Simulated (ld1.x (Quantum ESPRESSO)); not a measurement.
# A TM potential for In, from input to tests, part 2 of 2

Aim: build the potential from the settings below, then test how well it stands in for the atom: other configurations, scattering, ghost states and the plane-wave cutoff that it needs.

ld1.x (Quantum ESPRESSO) 7.5; PBE, scalar-relativistic. Step numbers count through all parts.

## 3. Testing the new file in other configurations

In.test.in

```
 &input
   title='In', zed=49., rel=1, dft='PBE', iswitch=2,
   config='[Kr] 4d10 5s2 5p1'
 /
 &test
   file_pseudo='In.UPF', nconf=8,
   configts(1)='4s2 4p6 4d10 5s2 5p1',
   configts(2)='4s2 4p6 4d10 5s2 5p0',
   configts(3)='4s2 4p6 4d10 5s1 5p0',
   configts(4)='4s2 4p6 4d10 5s0 5p0',
   configts(5)='4s2 4p5 4d10 5s2 5p1',
   configts(6)='4s2 4p6 4d10 5s0 5p3',
   configts(7)='4s2 4p6 4d10 5s2 5p0.5',
   configts(8)='4s2 4p6 4d10 5s2 5p1.3'
 /
```

Started as:

```bash
$ ld1.x < In.test.in > In.test.out
```

In.test.out, the pseudopotential blocks, each with the warnings that came before it:

```text
     Warning: n=2, l=0 expected 1 nodes, found 2
     Warning: n=2, l=1 expected 0 nodes, found 1
     Warning: n=3, l=2 expected 0 nodes, found 1
     ---------------------- Testing the pseudopotential ----------------------

     In
     scalar relativistic calculation

     atomic number is 49.00   valence charge is 21.00
     dft =PBE   lsd =0 sic =0 latt =0  beta=0.20 tr2=1.0E-14
     mesh =1241 r(mesh) = 100.30140 xmin = -7.00 dx = 0.01250

     n l     nl             e AE (Ry)        e PS (Ry)    De AE-PS (Ry)
     1 0     4S   1( 2.00)       -8.79479       -8.83935        0.04456  !
     2 1     4P   1( 6.00)       -5.74245       -5.78416        0.04171  !
     3 2     4D   1(10.00)       -1.36879       -1.40390        0.03512  !
     2 0     5S   1( 2.00)       -0.60349       -0.90947        0.30597  !
     3 1     5P   1( 1.00)       -0.18511       -0.23726        0.05215  !

     eps = 7.0E-15  iter = 38

     Etot =  -11763.278081 Ry,   -5881.639040 Ha, -160047.551690 eV
     Etotps =  -390.142870 Ry,    -195.071435 Ha,   -5308.164167 eV

     Ekin =     137.090945 Ry,      68.545472 Ha,    1865.217327 eV
     Encl =    -807.925543 Ry,    -403.962771 Ha,  -10992.387001 eV
     Ehrt =     331.840228 Ry,     165.920114 Ha,    4514.916308 eV
     Ecxc =     -33.428145 Ry,     -16.714072 Ha,    -454.813079 eV
     Epseu=     -17.720356 Ry,      -8.860178 Ha,    -241.097722 eV

     ---------------------- End of pseudopotential test ----------------------

     ---------------------- Testing the pseudopotential ----------------------

     In
     scalar relativistic calculation

     atomic number is 49.00   valence charge is 21.00
     dft =PBE   lsd =0 sic =0 latt =0  beta=0.20 tr2=1.0E-14
     mesh =1241 r(mesh) = 100.30140 xmin = -7.00 dx = 0.01250

     n l     nl             e AE (Ry)        e PS (Ry)    De AE-PS (Ry)
     1 0     4S   1( 2.00)       -9.34337       -9.46150        0.11812  !
     2 1     4P   1( 6.00)       -6.29136       -6.40650        0.11514  !
     3 2     4D   1(10.00)       -1.91631       -2.02300        0.10669  !
     2 0     5S   1( 2.00)       -1.09694       -1.48522        0.38827  !
     3 1     5P   1( 0.00)       -0.61969       -0.73095        0.11126  !

     eps = 3.1E-15  iter = 26

     Etot =  -11762.883901 Ry,   -5881.441951 Ha, -160042.188603 eV
     Etotps =  -389.667012 Ry,    -194.833506 Ha,   -5301.689785 eV
     dEtot_ae =       0.394180 Ry
     dEtot_ps =       0.475858 Ry,   Delta E=      -0.081679 Ry

     Ekin =     136.643734 Ry,      68.321867 Ha,    1859.132717 eV
     Encl =    -794.815103 Ry,    -397.407552 Ha,  -10814.010386 eV
     Ehrt =     319.165045 Ry,     159.582522 Ha,    4342.461655 eV
     Ecxc =     -33.045341 Ry,     -16.522670 Ha,    -449.604768 eV
     Epseu=     -17.615347 Ry,      -8.807673 Ha,    -239.669003 eV

     ---------------------- End of pseudopotential test ----------------------

     ---------------------- Testing the pseudopotential ----------------------

     In
     scalar relativistic calculation

     atomic number is 49.00   valence charge is 21.00
     dft =PBE   lsd =0 sic =0 latt =0  beta=0.20 tr2=1.0E-14
     mesh =1241 r(mesh) = 100.30140 xmin = -7.00 dx = 0.01250

     n l     nl             e AE (Ry)        e PS (Ry)    De AE-PS (Ry)
     1 0     4S   1( 2.00)      -10.12208      -10.39828        0.27620  !
     2 1     4P   1( 6.00)       -7.06995       -7.33353        0.26358  !
     3 2     4D   1(10.00)       -2.68486       -2.92136        0.23650  !
     2 0     5S   1( 1.00)       -1.73982       -2.27042        0.53060  !
     3 1     5P   1( 0.00)       -1.19185       -1.39688        0.20503  !

     eps = 6.5E-15  iter = 25

     Etot =  -11761.470178 Ry,   -5880.735089 Ha, -160022.953921 eV
     Etotps =  -387.794846 Ry,    -193.897423 Ha,   -5276.217665 eV
     dEtot_ae =       1.807903 Ry
     dEtot_ps =       2.348025 Ry,   Delta E=      -0.540122 Ry

     Ekin =     136.674982 Ry,      68.337491 Ha,    1859.557860 eV
     Encl =    -775.349218 Ry,    -387.674609 Ha,  -10549.163523 eV
     Ehrt =     301.354627 Ry,     150.677313 Ha,    4100.138572 eV
     Ecxc =     -32.370804 Ry,     -16.185402 Ha,    -440.427221 eV
     Epseu=     -18.104433 Ry,      -9.052216 Ha,    -246.323353 eV

     ---------------------- End of pseudopotential test ----------------------

     Warning: n=3, l=1 expected 1 nodes, found 2
     ---------------------- Testing the pseudopotential ----------------------

     In
     scalar relativistic calculation

     atomic number is 49.00   valence charge is 21.00
     dft =PBE   lsd =0 sic =0 latt =0  beta=0.20 tr2=1.0E-14
     mesh =1241 r(mesh) = 100.30140 xmin = -7.00 dx = 0.01250

     n l     nl             e AE (Ry)        e PS (Ry)    De AE-PS (Ry)
     1 0     4S   1( 2.00)      -10.97255      -11.42497        0.45242  !
     2 1     4P   1( 6.00)       -7.91933       -8.34800        0.42867  !
     3 2     4D   1(10.00)       -3.51966       -3.89855        0.37889  !
     2 0     5S   1( 0.00)       -2.43012       -3.11989        0.68977  !
     3 1     5P   1( 0.00)       -1.81351       -2.12982        0.31631  !

     eps = 8.0E-15  iter = 22

     Etot =  -11759.388675 Ry,   -5879.694338 Ha, -159994.633626 eV
     Etotps =  -385.104725 Ry,    -192.552363 Ha,   -5239.616715 eV
     dEtot_ae =       3.889406 Ry
     dEtot_ps =       5.038145 Ry,   Delta E=      -1.148739 Ry

     Ekin =     136.465181 Ry,      68.232590 Ha,    1856.703371 eV
     Encl =    -753.963271 Ry,    -376.981635 Ha,  -10258.192891 eV
     Ehrt =     282.790477 Ry,     141.395238 Ha,    3847.560442 eV
     Ecxc =     -31.649167 Ry,     -15.824583 Ha,    -430.608849 eV
     Epseu=     -18.747945 Ry,      -9.373973 Ha,    -255.078788 eV

     ---------------------- End of pseudopotential test ----------------------

     ---------------------- Testing the pseudopotential ----------------------

     In
     scalar relativistic calculation

     atomic number is 49.00   valence charge is 21.00
     dft =PBE   lsd =0 sic =0 latt =0  beta=0.20 tr2=1.0E-14
     mesh =1241 r(mesh) = 100.30140 xmin = -7.00 dx = 0.01250

     n l     nl             e AE (Ry)        e PS (Ry)    De AE-PS (Ry)
     1 0     4S   1( 2.00)       -9.96024      -10.00387        0.04363  !
     2 1     4P   1( 5.00)       -6.88032       -6.91920        0.03888  !
     3 2     4D   1(10.00)       -2.41876       -2.45620        0.03744  !
     2 0     5S   1( 2.00)       -1.28665       -1.73065        0.44401  !
     3 1     5P   1( 1.00)       -0.74777       -0.87160        0.12384  !

     eps = 4.0E-15  iter = 24

     Etot =  -11756.985579 Ry,   -5878.492790 Ha, -159961.937845 eV
     Etotps =  -383.804461 Ry,    -191.902230 Ha,   -5221.925711 eV
     dEtot_ae =       6.292502 Ry
     dEtot_ps =       6.338410 Ry,   Delta E=      -0.045908 Ry

     Ekin =     138.453633 Ry,      69.226817 Ha,    1883.757644 eV
     Encl =    -781.983367 Ry,    -390.991684 Ha,  -10639.425725 eV
     Ehrt =     310.091576 Ry,     155.045788 Ha,    4219.010828 eV
     Ecxc =     -32.157900 Ry,     -16.078950 Ha,    -437.530517 eV
     Epseu=     -18.208403 Ry,      -9.104201 Ha,    -247.737942 eV

     ---------------------- End of pseudopotential test ----------------------

     ---------------------- Testing the pseudopotential ----------------------

     In
     scalar relativistic calculation

     atomic number is 49.00   valence charge is 21.00
     dft =PBE   lsd =0 sic =0 latt =0  beta=0.20 tr2=1.0E-14
     mesh =1241 r(mesh) = 100.30140 xmin = -7.00 dx = 0.01250

     n l     nl             e AE (Ry)        e PS (Ry)    De AE-PS (Ry)
     1 0     4S   1( 2.00)       -9.03134       -9.21325        0.18191  !
     2 1     4P   1( 6.00)       -5.97880       -6.14501        0.16621  !
     3 2     4D   1(10.00)       -1.59542       -1.72753        0.13211  !
     2 0     5S   1( 0.00)       -0.73951       -0.96136        0.22185  !
     3 1     5P   1( 3.00)       -0.28182       -0.37168        0.08986  !

     eps = 3.5E-15  iter = 22

     Etot =  -11762.399986 Ry,   -5881.199993 Ha, -160035.604596 eV
     Etotps =  -388.709721 Ry,    -194.354860 Ha,   -5288.665172 eV
     dEtot_ae =       0.878095 Ry
     dEtot_ps =       1.433150 Ry,   Delta E=      -0.555055 Ry

     Ekin =     138.666945 Ry,      69.333473 Ha,    1886.659902 eV
     Encl =    -800.500271 Ry,    -400.250136 Ha,  -10891.361035 eV
     Ehrt =     325.069865 Ry,     162.534933 Ha,    4422.800828 eV
     Ecxc =     -33.077876 Ry,     -16.538938 Ha,    -450.047424 eV
     Epseu=     -18.868384 Ry,      -9.434192 Ha,    -256.717443 eV

     ---------------------- End of pseudopotential test ----------------------

     BEWARE! Errors in PS-KS equations
     ---------------------- Testing the pseudopotential ----------------------

     In
     scalar relativistic calculation

     atomic number is 49.00   valence charge is 21.00
     dft =PBE   lsd =0 sic =0 latt =0  beta=0.20 tr2=1.0E-14
     mesh =1241 r(mesh) = 100.30140 xmin = -7.00 dx = 0.01250

     n l     nl             e AE (Ry)        e PS (Ry)    De AE-PS (Ry)
     1 0     4S   1( 2.00)       -9.05130      -11.19180        2.14049  !
     2 1     4P   1( 6.00)       -5.99911       -8.11573        2.11661  !
     3 2     4D   1(10.00)       -1.62509       -3.66874        2.04365  !
     2 0     5S   1( 2.00)       -0.83741       -1.35695        0.51953  !
     3 1     5P   1( 0.50)       -0.39025       -0.85960        0.46935  !

     eps = 7.1E-15  iter = 39

     Etot =  -11763.135469 Ry,   -5881.567734 Ha, -160045.611355 eV
     Etotps =  -388.275081 Ry,    -194.137541 Ha,   -5282.751602 eV
     dEtot_ae =       0.142612 Ry
     dEtot_ps =       1.867789 Ry,   Delta E=      -1.725177 Ry

     Ekin =     134.112137 Ry,      67.056069 Ha,    1824.688585 eV
     Encl =    -758.870537 Ry,    -379.435269 Ha,  -10324.959647 eV
     Ehrt =     287.008624 Ry,     143.504312 Ha,    3904.951259 eV
     Ecxc =     -31.759907 Ry,     -15.879953 Ha,    -432.115543 eV
     Epseu=     -18.765399 Ry,      -9.382699 Ha,    -255.316256 eV

     ---------------------- End of pseudopotential test ----------------------

     Warning: convergence not achieved
     Warning: n=1, l=0 expected 0 nodes, found 1
     ---------------------- Testing the pseudopotential ----------------------

     In
     scalar relativistic calculation

     atomic number is 49.00   valence charge is 21.00
     dft =PBE   lsd =0 sic =0 latt =0  beta=0.20 tr2=1.0E-14
     mesh =1241 r(mesh) = 100.30140 xmin = -7.00 dx = 0.01250

     n l     nl             e AE (Ry)        e PS (Ry)    De AE-PS (Ry)
     1 0     4S   1( 2.00)       -8.66355       -0.00000       -8.66355  !
     2 1     4P   1( 6.00)       -5.61114       -0.08008       -5.53105  !
     3 2     4D   1(10.00)       -1.23747       -0.00000       -1.23747  !
     2 0     5S   1( 2.00)       -0.48053       -0.00000       -0.48053  !
     3 1     5P   1( 1.30)       -0.07809       -0.00000       -0.07809  !

     eps = 2.0E+00  iter =201

     Etot =  -11763.317192 Ry,   -5881.658596 Ha, -160048.083822 eV
     Etotps =    -7.803582 Ry,      -3.901791 Ha,    -106.173136 eV
     dEtot_ae =      -0.039111 Ry
     dEtot_ps =     382.339289 Ry,   Delta E=    -382.378400 Ry

     Ekin =      91.816700 Ry,      45.908350 Ha,    1249.229849 eV
     Encl =    -103.328305 Ry,     -51.664153 Ha,   -1405.853209 eV
     Ehrt =       8.720379 Ry,       4.360189 Ha,     118.646797 eV
     Ecxc =      -5.012356 Ry,      -2.506178 Ha,     -68.196574 eV

     ---------------------- End of pseudopotential test ----------------------
```

2 tests gave no usable energy difference (4s2 4p6 4d10 5s2 5p0.5; 4s2 4p6 4d10 5s2 5p1.3).

Energies count from the reference configuration 4s2 4p6 4d10 5s2 5p1; the error is all-electron less pseudo. A star marks tests that logged a warning.

```tsv
valence configuration	charge	ΔE all-electron (eV)	error AE − PS (meV)
4s2 4p6 4d10 5s2 5p0	+1	5.363	-1111
4s2 4p6 4d10 5s1 5p0	+2	24.598	-7349
4s2 4p6 4d10 5s0 5p0 *	+3	52.918	-15629
4s2 4p5 4d10 5s2 5p1	+1	85.614	-625
4s2 4p6 4d10 5s0 5p3	0	11.947	-7552
```

## 4. Does it scatter like the atom?

Taken from the files of the generation run. The phase is arctan(r·u′/u) with u = r·R, unwrapped, with energies in Ry. A pole is an energy at which the radial function vanishes at the test radius. The pseudo phase is shifted by a multiple of π to meet the all-electron one at the reference energy. Levels narrower than the energy grid can be missing from the poles. The last column is the largest difference on the grid between −1 and +1 Ry.

| channel | radius (bohr) | reference (Ry) | poles AE | poles PS | window around the reference with phases within 0.05 rad (Ry) | largest difference near zero (rad) |
| --- | --- | --- | --- | --- | --- | --- |
| s | 1.99 | -8.79 | -8.73, 4.56 | -8.78, 1.87 | not even at the reference energy | 1.102 |
| p | 1.99 | -5.74 | -5.60 | -5.64, 4.67 | not even at the reference energy | 0.699 |
| d | 1.99 | -1.37 | -0.83 | -0.88 | not even at the reference energy | 0.027 |

Phases (rad) along the scan:

```csv
E (Ry),s AE,s PS,p AE,p PS
-11.00,1.397,1.397,1.406,1.406
-10.52,1.390,1.389,1.402,1.401
-10.04,1.380,1.379,1.396,1.396
-9.56,1.363,1.360,1.390,1.390
-9.08,1.292,1.268,1.383,1.383
-8.60,-1.672,-1.687,1.375,1.374
-8.12,-1.736,-1.740,1.365,1.364
-7.64,-1.756,-1.758,1.353,1.351
-7.16,-1.770,-1.772,1.334,1.331
-6.68,-1.782,-1.785,1.300,1.295
-6.20,-1.795,-1.799,1.191,1.166
-5.72,-1.809,-1.814,-1.405,-1.486
-5.24,-1.825,-1.832,-1.704,-1.712
-4.76,-1.843,-1.853,-1.755,-1.761
-4.28,-1.865,-1.879,-1.785,-1.790
-3.80,-1.892,-1.913,-1.809,-1.816
-3.32,-1.926,-1.960,-1.833,-1.842
-2.84,-1.971,-2.026,-1.860,-1.872
-2.36,-2.033,-2.133,-1.891,-1.909
-1.88,-2.125,-2.324,-1.930,-1.956
-1.40,-2.270,-2.724,-1.980,-2.022
-0.92,-2.523,-3.459,-2.049,-2.120
-0.44,-2.970,-4.071,-2.151,-2.282
0.04,-3.561,-4.367,-2.312,-2.579
0.52,-4.008,-4.518,-2.589,-3.121
1.00,-4.260,-4.610,-3.053,-3.752
1.48,-4.406,-4.673,-3.611,-4.148
1.96,-4.499,-4.721,-4.016,-4.358
2.44,-4.563,-4.761,-4.250,-4.480
2.92,-4.610,-4.798,-4.389,-4.559
3.40,-4.647,-4.834,-4.479,-4.615
3.88,-4.677,-4.873,-4.543,-4.658
4.36,-4.703,-4.917,-4.589,-4.693
4.84,-4.725,-4.972,-4.626,-4.722
```

## 5. Plane-wave convergence, by spherical Bessel functions

A separate test, outside the generator: the pseudo-atom's Hamiltonian at the reference potential is diagonalised in spherical Bessel functions j_l(qr) that vanish at 20 bohr, with q² up to the cutoff.

Even at 400 Ry an occupied level stays 27 mRy from its reference, so no cutoffs are read; the levels have long settled, so the basis size isn't the cause: the level found isn't the valence state, or the test fails for this file. The ghost test is not conclusive.

## 6. Results

The summary covers parts 1 to 2.

```
                                                quantity                                                                                    value
                                                 cutoffs                                                                           not determined
                                            bound ghosts                                                                           not determined
                       largest miss of a reference level                                                                            4163 meV (5s)
                            largest test error (AE − PS)  -15629 meV, for 4s2 4p6 4d10 5s0 5p0 (one of 4 tests with a warning) (2 tests unsolved)
largest phase difference near zero energy, channels read                                                                                1.102 rad
```

In words: Already in the reference configuration the 5s level is off by 4163 meV; it has no partial wave or projector of its own. By total energies transferability is poor: the largest error is 15629 meV on 52.9 eV, for 4s2 4p6 4d10 5s0 5p0. That test lies far up in energy; among those under 40 eV, nearer to bonding, the largest error is 7552 meV. Of the tests 2 gave no usable energy difference, which is a warning in itself. Even at 400 Ry an occupied level stays 27 mRy from its reference, so no cutoffs are read; the levels have long settled, so the basis size isn't the cause: the level found isn't the valence state, or the test fails for this file. Ghosts could not be judged. Of the channels read, s scatters worst near zero energy, by up to 1.10 rad. In the s channel the atom's pole at 4.56 Ry sits lower, at 1.87 Ry, in the pseudo curve. All of this concerns the isolated atom, not yet a solid.

Cost: the run behind this took 5 s of wall time on one thread of Arm Neoverse N1. The machine was shared with other jobs.
